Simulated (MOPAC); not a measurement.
# CH6ClNSi (SMILES C[SiH](N)Cl) at PM6-D3, part 2 of 2

MOPAC 23.2.5. The steps go on from the part before.

### Step 3. The doublet cation: a geometry optimisation at PM6-D3

Input file ch6clnsi.mop:

```
DOUBLET UHF CYCLES=300 CHARGE=1 GNORM=0.05 DISP PM6-D3 AUX(PRECISION=6) THREADS=1
CH6ClNSi optimise

C     -0.915145 1     0.957876 1    -0.433352 1
Si    -0.045863 1    -0.630089 1    -0.102676 1
N      1.241321 1    -0.411658 1     1.000806 1
Cl     0.568671 1    -1.387601 1    -1.887368 1
H     -1.735539 1     0.780946 1    -1.153869 1
H     -1.362466 1     1.362603 1     0.490587 1
H     -0.269774 1     1.738160 1    -0.862170 1
H     -0.929816 1    -1.630099 1     0.466815 1
H      1.763165 1     0.440068 1     1.141771 1
H      1.666940 1    -1.162885 1     1.528342 1
```

On the command line:

```
mopac ch6clnsi.mop
```

ch6clnsi.out:

```text
MOPAC v23.2.5
PM6-D3 CALCULATION RESULTS

 *  PM6-D3     - CORRECT DISPERSION USING D3 METHOD
 *  DOUBLET    - SPIN STATE DEFINED AS A DOUBLET
 *  UHF        - UNRESTRICTED HARTREE-FOCK CALCULATION
 *
 *
 *
 *                 CHARGE ON SYSTEM = +1
 *
 *
 *
 *  THREADS=1  - MULTI-THREADING NOT USED
 *  CYCLES=    - DO A MAXIMUM OF 300 STEPS
 *  GNORM      - EXIT WHEN GRADIENT NORM DROPS BELOW 0.050
 *  AUX        - OUTPUT AUXILIARY INFORMATION
 *  DISP       - PRINT DISPERSION AND HYDROGEN BOND ENERGIES
DOUBLET UHF CYCLES=300 CHARGE=1 GNORM=0.05 DISP PM6-D3 AUX(PRECISION=6) THREADS=1
 CH6ClNSi optimise

   ATOM   CHEMICAL          X               Y               Z
  NUMBER   SYMBOL      (ANGSTROMS)     (ANGSTROMS)     (ANGSTROMS)

     1       C         -0.91514500  *   0.95787600  *  -0.43335200  *
     2      Si         -0.04586300  *  -0.63008900  *  -0.10267600  *
     3       N          1.24132100  *  -0.41165800  *   1.00080600  *
     4      Cl          0.56867100  *  -1.38760100  *  -1.88736800  *
     5       H         -1.73553900  *   0.78094600  *  -1.15386900  *
     6       H         -1.36246600  *   1.36260300  *   0.49058700  *
     7       H         -0.26977400  *   1.73816000  *  -0.86217000  *
     8       H         -0.92981600  *  -1.63009900  *   0.46681500  *
     9       H          1.76316500  *   0.44006800  *   1.14177100  *
    10       H          1.66694000  *  -1.16288500  *   1.52834200  *

          CARTESIAN COORDINATES

    NO.       ATOM           X           Y           Z

     1         C         -0.9151      0.9579     -0.4334
     2        Si         -0.0459     -0.6301     -0.1027
     3         N          1.2413     -0.4117      1.0008
     4        Cl          0.5687     -1.3876     -1.8874
     5         H         -1.7355      0.7809     -1.1539
     6         H         -1.3625      1.3626      0.4906
     7         H         -0.2698      1.7382     -0.8622
     8         H         -0.9298     -1.6301      0.4668
     9         H          1.7632      0.4401      1.1418
    10         H          1.6669     -1.1629      1.5283

           Empirical Formula: C H6 N Si Cl  =    10 atoms

      MOLECULAR POINT GROUP   :   C1

 DOUBLET STATE CALCULATION

          UHF CALCULATION, NO. OF ALPHA ELECTRONS =   13
                           NO. OF BETA  ELECTRONS =   12

          Geometry optimization using EF

          DIAGONAL MATRIX USED AS START HESSIAN

 CYCLE:     1 TIME:   0.094 TIME LEFT:  2.00D  GRAD.:   184.749 HEAT:  145.1839
 CYCLE:     2 TIME:   0.008 TIME LEFT:  2.00D  GRAD.:   117.576 HEAT:  137.8212
 CYCLE:     3 TIME:   0.004 TIME LEFT:  2.00D  GRAD.:    75.364 HEAT:  134.0934
 CYCLE:     4 TIME:   0.008 TIME LEFT:  2.00D  GRAD.:    79.837 HEAT:  133.6036
 CYCLE:     5 TIME:   0.004 TIME LEFT:  2.00D  GRAD.:    60.314 HEAT:  132.5397
 CYCLE:     6 TIME:   0.008 TIME LEFT:  2.00D  GRAD.:    41.858 HEAT:  131.5836
 CYCLE:     7 TIME:   0.004 TIME LEFT:  2.00D  GRAD.:    15.627 HEAT:  130.9701
 CYCLE:     8 TIME:   0.008 TIME LEFT:  2.00D  GRAD.:    12.561 HEAT:  130.8253
 CYCLE:     9 TIME:   0.004 TIME LEFT:  2.00D  GRAD.:     9.477 HEAT:  130.7171
 CYCLE:    10 TIME:   0.008 TIME LEFT:  2.00D  GRAD.:     8.785 HEAT:  130.5599
 CYCLE:    11 TIME:   0.004 TIME LEFT:  2.00D  GRAD.:    11.117 HEAT:  130.3279
 CYCLE:    12 TIME:   0.008 TIME LEFT:  2.00D  GRAD.:     9.708 HEAT:  130.2662
 CYCLE:    13 TIME:   0.004 TIME LEFT:  2.00D  GRAD.:     7.394 HEAT:  130.1902
 CYCLE:    14 TIME:   0.008 TIME LEFT:  2.00D  GRAD.:     6.268 HEAT:  130.0963
 CYCLE:    15 TIME:   0.004 TIME LEFT:  2.00D  GRAD.:     5.484 HEAT:  130.0208
 CYCLE:    16 TIME:   0.008 TIME LEFT:  2.00D  GRAD.:     3.562 HEAT:  129.9852
 CYCLE:    17 TIME:   0.008 TIME LEFT:  2.00D  GRAD.:     3.902 HEAT:  129.9576
 CYCLE:    18 TIME:   0.004 TIME LEFT:  2.00D  GRAD.:     2.695 HEAT:  129.9445
 CYCLE:    19 TIME:   0.004 TIME LEFT:  2.00D  GRAD.:     2.113 HEAT:  129.9281
 CYCLE:    20 TIME:   0.008 TIME LEFT:  2.00D  GRAD.:     2.127 HEAT:  129.9174
 CYCLE:    21 TIME:   0.016 TIME LEFT:  2.00D  GRAD.:     2.668 HEAT:  129.8917
 CYCLE:    22 TIME:   0.004 TIME LEFT:  2.00D  GRAD.:     1.789 HEAT:  129.8821
 CYCLE:    23 TIME:   0.008 TIME LEFT:  2.00D  GRAD.:     1.565 HEAT:  129.8714
 CYCLE:    24 TIME:   0.004 TIME LEFT:  2.00D  GRAD.:     1.545 HEAT:  129.8634
 CYCLE:    25 TIME:   0.008 TIME LEFT:  2.00D  GRAD.:     1.178 HEAT:  129.8559
 CYCLE:    26 TIME:   0.008 TIME LEFT:  2.00D  GRAD.:     1.210 HEAT:  129.8518
 CYCLE:    27 TIME:   0.008 TIME LEFT:  2.00D  GRAD.:     1.642 HEAT:  129.8450
 CYCLE:    28 TIME:   0.004 TIME LEFT:  2.00D  GRAD.:     1.988 HEAT:  129.8364
 CYCLE:    29 TIME:   0.008 TIME LEFT:  2.00D  GRAD.:     2.372 HEAT:  129.8224
 CYCLE:    30 TIME:   0.008 TIME LEFT:  2.00D  GRAD.:     2.293 HEAT:  129.8120
 CYCLE:    31 TIME:   0.008 TIME LEFT:  2.00D  GRAD.:     2.905 HEAT:  129.7809
 CYCLE:    32 TIME:   0.008 TIME LEFT:  2.00D  GRAD.:     3.684 HEAT:  129.7581
 CYCLE:    33 TIME:   0.004 TIME LEFT:  2.00D  GRAD.:     4.030 HEAT:  129.7265
 CYCLE:    34 TIME:   0.008 TIME LEFT:  2.00D  GRAD.:     4.884 HEAT:  129.7144
 CYCLE:    35 TIME:   0.004 TIME LEFT:  2.00D  GRAD.:     2.611 HEAT:  129.6784
 CYCLE:    36 TIME:   0.008 TIME LEFT:  2.00D  GRAD.:     4.326 HEAT:  129.6649
 CYCLE:    37 TIME:   0.008 TIME LEFT:  2.00D  GRAD.:     3.373 HEAT:  129.6462
 CYCLE:    38 TIME:   0.008 TIME LEFT:  2.00D  GRAD.:     5.163 HEAT:  129.6282
 CYCLE:    39 TIME:   0.004 TIME LEFT:  2.00D  GRAD.:     3.786 HEAT:  129.6049
 CYCLE:    40 TIME:   0.008 TIME LEFT:  2.00D  GRAD.:     3.301 HEAT:  129.5438
 CYCLE:    41 TIME:   0.012 TIME LEFT:  2.00D  GRAD.:     4.292 HEAT:  129.4962
 CYCLE:    42 TIME:   0.008 TIME LEFT:  2.00D  GRAD.:     4.023 HEAT:  129.4693
 CYCLE:    43 TIME:   0.008 TIME LEFT:  2.00D  GRAD.:     4.247 HEAT:  129.4461
 CYCLE:    44 TIME:   0.008 TIME LEFT:  2.00D  GRAD.:     6.265 HEAT:  129.3985
 CYCLE:    45 TIME:   0.004 TIME LEFT:  2.00D  GRAD.:     4.660 HEAT:  129.3497
 CYCLE:    46 TIME:   0.008 TIME LEFT:  2.00D  GRAD.:     3.694 HEAT:  129.3226
 CYCLE:    47 TIME:   0.004 TIME LEFT:  2.00D  GRAD.:     2.144 HEAT:  129.3064
 CYCLE:    48 TIME:   0.008 TIME LEFT:  2.00D  GRAD.:     1.762 HEAT:  129.3013
 CYCLE:    49 TIME:   0.008 TIME LEFT:  2.00D  GRAD.:     2.064 HEAT:  129.2941
 CYCLE:    50 TIME:   0.004 TIME LEFT:  2.00D  GRAD.:     2.767 HEAT:  129.2835
 CYCLE:    51 TIME:   0.008 TIME LEFT:  2.00D  GRAD.:     3.823 HEAT:  129.2573
 CYCLE:    52 TIME:   0.004 TIME LEFT:  2.00D  GRAD.:     2.294 HEAT:  129.2464
 CYCLE:    53 TIME:   0.023 TIME LEFT:  2.00D  GRAD.:     2.454 HEAT:  129.2381
 CYCLE:    54 TIME:   0.004 TIME LEFT:  2.00D  GRAD.:     1.108 HEAT:  129.2353
 CYCLE:    55 TIME:   0.008 TIME LEFT:  2.00D  GRAD.:     1.011 HEAT:  129.2339
 CYCLE:    56 TIME:   0.008 TIME LEFT:  2.00D  GRAD.:     0.682 HEAT:  129.2328
 CYCLE:    57 TIME:   0.004 TIME LEFT:  2.00D  GRAD.:     0.664 HEAT:  129.2314
 CYCLE:    58 TIME:   0.008 TIME LEFT:  2.00D  GRAD.:     0.493 HEAT:  129.2310
 CYCLE:    59 TIME:   0.004 TIME LEFT:  2.00D  GRAD.:     0.527 HEAT:  129.2306
 CYCLE:    60 TIME:   0.008 TIME LEFT:  2.00D  GRAD.:     0.845 HEAT:  129.2300
 CYCLE:    61 TIME:   0.004 TIME LEFT:  2.00D  GRAD.:     0.625 HEAT:  129.2296
 CYCLE:    62 TIME:   0.008 TIME LEFT:  2.00D  GRAD.:     0.642 HEAT:  129.2286
 CYCLE:    63 TIME:   0.004 TIME LEFT:  2.00D  GRAD.:     0.475 HEAT:  129.2283
 CYCLE:    64 TIME:   0.008 TIME LEFT:  2.00D  GRAD.:     0.393 HEAT:  129.2278
 CYCLE:    65 TIME:   0.008 TIME LEFT:  2.00D  GRAD.:     0.353 HEAT:  129.2275
 CYCLE:    66 TIME:   0.004 TIME LEFT:  2.00D  GRAD.:     0.629 HEAT:  129.2291
 CYCLE:    67 TIME:   0.012 TIME LEFT:  2.00D  GRAD.:     0.177 HEAT:  129.2269
 CYCLE:    68 TIME:   0.004 TIME LEFT:  2.00D  GRAD.:     0.131 HEAT:  129.2268
 CYCLE:    69 TIME:   0.008 TIME LEFT:  2.00D  GRAD.:     0.143 HEAT:  129.2268
 CYCLE:    70 TIME:   0.004 TIME LEFT:  2.00D  GRAD.:     0.104 HEAT:  129.2267
 CYCLE:    71 TIME:   0.008 TIME LEFT:  2.00D  GRAD.:     0.110 HEAT:  129.2267
 CYCLE:    72 TIME:   0.016 TIME LEFT:  2.00D  GRAD.:     1.045 HEAT:  129.2352
 CYCLE:    73 TIME:   0.008 TIME LEFT:  2.00D  GRAD.:     0.159 HEAT:  129.2266
 CYCLE:    74 TIME:   0.004 TIME LEFT:  2.00D  GRAD.:     0.157 HEAT:  129.2265
 CYCLE:    75 TIME:   0.008 TIME LEFT:  2.00D  GRAD.:     0.119 HEAT:  129.2265
 CYCLE:    76 TIME:   0.004 TIME LEFT:  2.00D  GRAD.:     0.193 HEAT:  129.2264
 CYCLE:    77 TIME:   0.008 TIME LEFT:  2.00D  GRAD.:     0.230 HEAT:  129.2263
 CYCLE:    78 TIME:   0.008 TIME LEFT:  2.00D  GRAD.:     0.525 HEAT:  129.2262
 CYCLE:    79 TIME:   0.004 TIME LEFT:  2.00D  GRAD.:     0.349 HEAT:  129.2257
 CYCLE:    80 TIME:   0.008 TIME LEFT:  2.00D  GRAD.:     0.113 HEAT:  129.2263
 CYCLE:    81 TIME:   0.008 TIME LEFT:  2.00D  GRAD.:     0.150 HEAT:  129.2255
 CYCLE:    82 TIME:   0.004 TIME LEFT:  2.00D  GRAD.:     0.237 HEAT:  129.2251
 CYCLE:    83 TIME:   0.008 TIME LEFT:  2.00D  GRAD.:     0.561 HEAT:  129.2242
 CYCLE:    84 TIME:   0.008 TIME LEFT:  2.00D  GRAD.:     3.093 HEAT:  129.2337
 CYCLE:    85 TIME:   0.008 TIME LEFT:  2.00D  GRAD.:     0.382 HEAT:  129.2226
 CYCLE:    86 TIME:   0.008 TIME LEFT:  2.00D  GRAD.:     0.412 HEAT:  129.2242
 CYCLE:    87 TIME:   0.004 TIME LEFT:  2.00D  GRAD.:     0.408 HEAT:  129.2246
 CYCLE:    88 TIME:   0.008 TIME LEFT:  2.00D  GRAD.:     0.163 HEAT:  129.2243
 CYCLE:    89 TIME:   0.008 TIME LEFT:  2.00D  GRAD.:     1.868 HEAT:  129.2265
 CYCLE:    90 TIME:   0.004 TIME LEFT:  2.00D  GRAD.:     0.487 HEAT:  129.2238
 CYCLE:    91 TIME:   0.008 TIME LEFT:  2.00D  GRAD.:     0.487 HEAT:  129.2239
 CYCLE:    92 TIME:   0.023 TIME LEFT:  2.00D  GRAD.:     1.004 HEAT:  129.2254
 CYCLE:    93 TIME:   0.008 TIME LEFT:  2.00D  GRAD.:     0.114 HEAT:  129.2240
 CYCLE:    94 TIME:   0.008 TIME LEFT:  2.00D  GRAD.:     1.190 HEAT:  129.2269
 CYCLE:    95 TIME:   0.008 TIME LEFT:  2.00D  GRAD.:     0.745 HEAT:  129.2241
 CYCLE:    96 TIME:   0.004 TIME LEFT:  2.00D  GRAD.:     0.507 HEAT:  129.2240
 CYCLE:    97 TIME:   0.008 TIME LEFT:  2.00D  GRAD.:     0.668 HEAT:  129.2249
 CYCLE:    98 TIME:   0.008 TIME LEFT:  2.00D  GRAD.:     0.054 HEAT:  129.2241

 HEAT OF FORMATION IS ESSENTIALLY STATIONARY

 -------------------------------------------------------------------------------
 DOUBLET UHF CYCLES=300 CHARGE=1 GNORM=0.05 DISP PM6-D3 AUX(PRECISION=6) THREADS=1
 CH6ClNSi optimise

     GEOMETRY OPTIMISED USING EIGENVECTOR FOLLOWING (EF).
     SCF FIELD WAS ACHIEVED

                              PM6-D3 CALCULATION

          FINAL HEAT OF FORMATION =        129.22413 KCAL/MOL =     540.67376 KJ/MOL

          TOTAL ENERGY            =     -16260.35832 KCAL/MOL = ELECTRONIC ENERGY + CORE-CORE REPULSION
          ENERGY OF ATOMS         =      16391.35787 KCAL/MOL
                              SUM =        130.99955 KCAL/MOL
          DISPERSION ENERGY       =         -1.74193 KCAL/MOL
          H-BOND ENERGY           =         -0.03349 KCAL/MOL
                              SUM =        129.22413 KCAL/MOL = FINAL HEAT OF FORMATION

          TOTAL ENERGY            =       -705.11587 EV
          ELECTRONIC ENERGY       =      -2142.73300 EV
          CORE-CORE REPULSION     =       1437.61713 EV
          COSMO AREA              =        123.75 SQUARE ANGSTROMS
          COSMO VOLUME            =        113.84 CUBIC ANGSTROMS

          GRADIENT NORM           =          0.05357          =       0.01694 PER ATOM
          IONIZATION POTENTIAL    =         15.485656 EV
          ALPHA SOMO LUMO (EV)    =        -15.486 -4.919
          BETA  SOMO LUMO (EV)    =        -15.496 -7.432
          NO. OF ALPHA ELECTRONS  =         13
          NO. OF BETA  ELECTRONS  =         12
          MOLECULAR WEIGHT        =         95.6036         POINT GROUP:  C1

          MOLECULAR DIMENSIONS (Angstroms)

            Atom       Atom       Distance
            H    10    H     5     4.84599
            H     6   Cl     4     3.83605
            H     7    H     8     3.33618

          SCF CALCULATIONS        =        106

          WALL-CLOCK TIME         =      0.785 SECONDS
          COMPUTATION TIME        =      0.786 SECONDS

   ATOM   CHEMICAL          X               Y               Z
  NUMBER   SYMBOL      (ANGSTROMS)     (ANGSTROMS)     (ANGSTROMS)

     1       C         -0.91337236  *   1.00575893  *  -0.42409090  *
     2      Si         -0.16451444  *  -0.62075394  *  -0.20722262  *
     3       N          1.30289092  *  -0.41468160  *   0.96396018  *
     4      Cl          0.62015233  *  -1.47507590  *  -1.82809688  *
     5       H         -1.76329578  *   0.94437369  *  -1.15034059  *
     6       H         -1.36637244  *   1.41721503  *   0.50473876  *
     7       H         -0.27392271  *   1.81138743  *  -0.83648115  *
     8       H         -0.83524452  *  -1.55871927  *   0.68645629  *
     9       H          1.32916282  *   0.24557025  *   1.74097374  *
    10       H          2.12754403  *  -1.01553439  *   0.97186308  *

                             CARTESIAN COORDINATES

   1    C       -0.913372357     1.005758930    -0.424090901
   2   Si       -0.164514443    -0.620753942    -0.207222619
   3    N        1.302890915    -0.414681595     0.963960180
   4   Cl        0.620152326    -1.475075897    -1.828096875
   5    H       -1.763295776     0.944373685    -1.150340588
   6    H       -1.366372442     1.417215028     0.504738758
   7    H       -0.273922713     1.811387431    -0.836481155
   8    H       -0.835244522    -1.558719273     0.686456287
   9    H        1.329162818     0.245570247     1.740973735
  10    H        2.127544032    -1.015534394     0.971863084

           Empirical Formula: C H6 N Si Cl  =    10 atoms

      MOLECULAR POINT GROUP   :   C1

          ALPHA EIGENVALUES
 -37.09445 -30.42096 -29.25623 -23.89718 -23.15858 -19.99027 -19.60865 -18.29418
 -17.92964 -16.80211 -16.44735 -16.16132 -15.48566  -4.91850  -4.37961  -4.00972
  -3.44827  -3.22286  -3.12253  -2.53918  -1.14086  -0.50345  -0.16931  -0.03322
   1.29482   1.38612   2.62141  82.78128  82.87035  82.97034  83.31546  83.32302

           BETA EIGENVALUES
 -34.95635 -30.39710 -29.24135 -23.28181 -22.69914 -19.24326 -18.43360 -17.87001
 -16.89114 -16.47601 -16.11118 -15.49597  -7.43242  -4.77446  -4.08032  -3.84674
  -3.39138  -3.09583  -2.96579  -2.40282  -0.82691  -0.33979   0.05261   0.25019
   1.29797   1.38879   2.62349  82.78831  82.87446  82.97688  83.31432  83.32197

              NET ATOMIC CHARGES AND DIPOLE CONTRIBUTIONS

  ATOM NO.   TYPE          CHARGE      No. of ELECS.   s-Pop       p-Pop       d-Pop
    1          C          -0.825467        4.8255     1.09068     3.73479
    2         Si           0.742725        3.2573     1.07681     1.40248     0.77799
    3          N          -0.121007        5.1210     1.53845     3.58256
    4         Cl          -0.063432        7.0634     1.99353     5.06730     0.00261
    5          H           0.244688        0.7553     0.75531
    6          H           0.231836        0.7682     0.76816
    7          H           0.231279        0.7687     0.76872
    8          H           0.028927        0.9711     0.97107
    9          H           0.264118        0.7359     0.73588
   10          H           0.266334        0.7337     0.73367
 DIPOLE           X         Y         Z       TOTAL
 POINT-CHG.     1.283     1.079     5.796     6.034
 HYBRID         0.458     0.982    -0.080     1.087
 SUM            1.742     2.061     5.716     6.321

          ATOMIC ORBITAL ELECTRON POPULATIONS

     Atom    s        px        py        pz      x^2-y^2     xz        z^2       yz        xy
    1  C   1.09068   1.24342   1.27088   1.22049
    2 Si   1.07681   0.39785   0.54012   0.46451   0.11628   0.19413   0.12282   0.19606   0.14870
    3  N   1.53845   1.23751   1.12761   1.21744
    4 Cl   1.99353   1.77052   1.76658   1.53019   0.00013   0.00071   0.00079   0.00070   0.00027
    5  H   0.75531
    6  H   0.76816
    7  H   0.76872
    8  H   0.97107
    9  H   0.73588
   10  H   0.73367

                    (SZ)    =    0.500000
                    (S**2)  =    0.761624

          ATOMIC ORBITAL SPIN POPULATIONS

    Atom   Total    s     px     py     pz   x^2-y^2  xz     z^2    yz     xy
         Atomic
    1  C  0.0112  0.002  0.004  0.006  0.000
    2 Si -0.0383 -0.005 -0.018 -0.008 -0.016 -0.004 -0.007  0.002 -0.004  0.022
    3  N  1.0865  0.052  0.256  0.435  0.343
    4 Cl  0.0034 -0.000 -0.001  0.002  0.003 -0.000 -0.000 -0.000  0.000  0.000
    5  H -0.0002 -0.000
    6  H -0.0002 -0.000
    7  H -0.0005 -0.001
    8  H  0.0382  0.038
    9  H -0.0499 -0.050
   10  H -0.0502 -0.050

 *                    *
 * JOB ENDED NORMALLY *
 *                    *

 TOTAL JOB TIME:             0.79 SECONDS

 == MOPAC DONE ==
```

Run time: 0.81 s. Hardware: 1 thread of Arm Neoverse N1, shared host.

Step by step:

```
step  energy from the first frame kept (eV)  largest force (eV/Å)
   0                                 0.0000                6.6617
   4                                -0.5483                1.4327
   8                                -0.6273                0.2043
  12                                -0.6502                0.1884
  16                                -0.6603                0.0922
  20                                -0.6631                0.0521
  24                                -0.6647                0.0256
  28                                -0.6661                0.0449
  32                                -0.6703                0.1014
  36                                -0.6738                0.0881
  40                                -0.6803                0.1053
  44                                -0.6866                0.1258
  48                                -0.6890                0.0494
  52                                -0.6915                0.0700
  56                                -0.6918                0.0131
  60                                -0.6918                0.0180
  64                                -0.6919                0.0098
  68                                -0.6920                0.0028
  72                                -0.6920                0.0044
  76                                -0.6920                0.0056
  80                                -0.6920                0.0033
  84                                -0.6921                0.0078
  88                                -0.6920                0.0469
  92                                -0.6921                0.0024
  96                                -0.6920                0.0164
  97                                -0.6921                0.0012
```

After the run. Bond lengths: C1–Si2 1.804 Å, Si2–N3 1.889 Å, Si2–Cl4 1.993 Å, C1–H5 1.120 Å, C1–H6 1.112 Å, C1–H7 1.108 Å, Si2–H8 1.459 Å, N3–H9 1.020 Å, N3–H10 1.020 Å. Some angles: C1–Si2–N3 107.4°, C1–Si2–Cl4 116.9°, N3–Si2–Cl4 104.2°, C1–Si2–H8 117.6°, N3–Si2–H8 92.7°, Cl4–Si2–H8 113.8°, Si2–C1–H5 110.1°, Si2–C1–H6 113.7°, Si2–C1–H7 117.4°, Si2–N3–H9 124.3°.

### Step 4. Summary of results

This closing draws on all 2 parts.

At PM6-D3:

```
                                                               quantity           value
                                 run 1, PM6-D3: total energy at the end    -26.23603 Eh
                                           run 1, PM6-D3: dipole moment          2.55 D
                                             run 1, PM6-D3: HOMO energy       -10.12 eV
                                             run 1, PM6-D3: LUMO energy         0.66 eV
                                           run 1, PM6-D3: HOMO–LUMO gap        10.78 eV
                                       run 1, PM6-D3: dispersion energy    -7.42 kJ/mol
                                       run 1, PM6-D3: heat of formation  -73.8 kcal/mol
                                doublet cation: total energy at the end    -25.91253 Eh
                             doublet cation: HOMO energy (over α and β)       -15.49 eV
                             doublet cation: LUMO energy (over α and β)        -7.43 eV
                                      doublet cation: dispersion energy    -7.29 kJ/mol
                                      doublet cation: heat of formation  129.2 kcal/mol
                                                   doublet cation: ⟨S²⟩           0.762
adiabatic ionisation energy (to the doublet cation, no zero-point term)        8.804 eV
```

What this shows: The adiabatic ionisation energy (to the doublet cation, no zero-point term) is 8.80 eV (203 kcal/mol). The optimisation (run 1, PM6-D3) took 44 steps and changed the energy by -0.127 eV. The optimisation (doublet cation) took 97 steps and changed the energy by -0.692 eV.
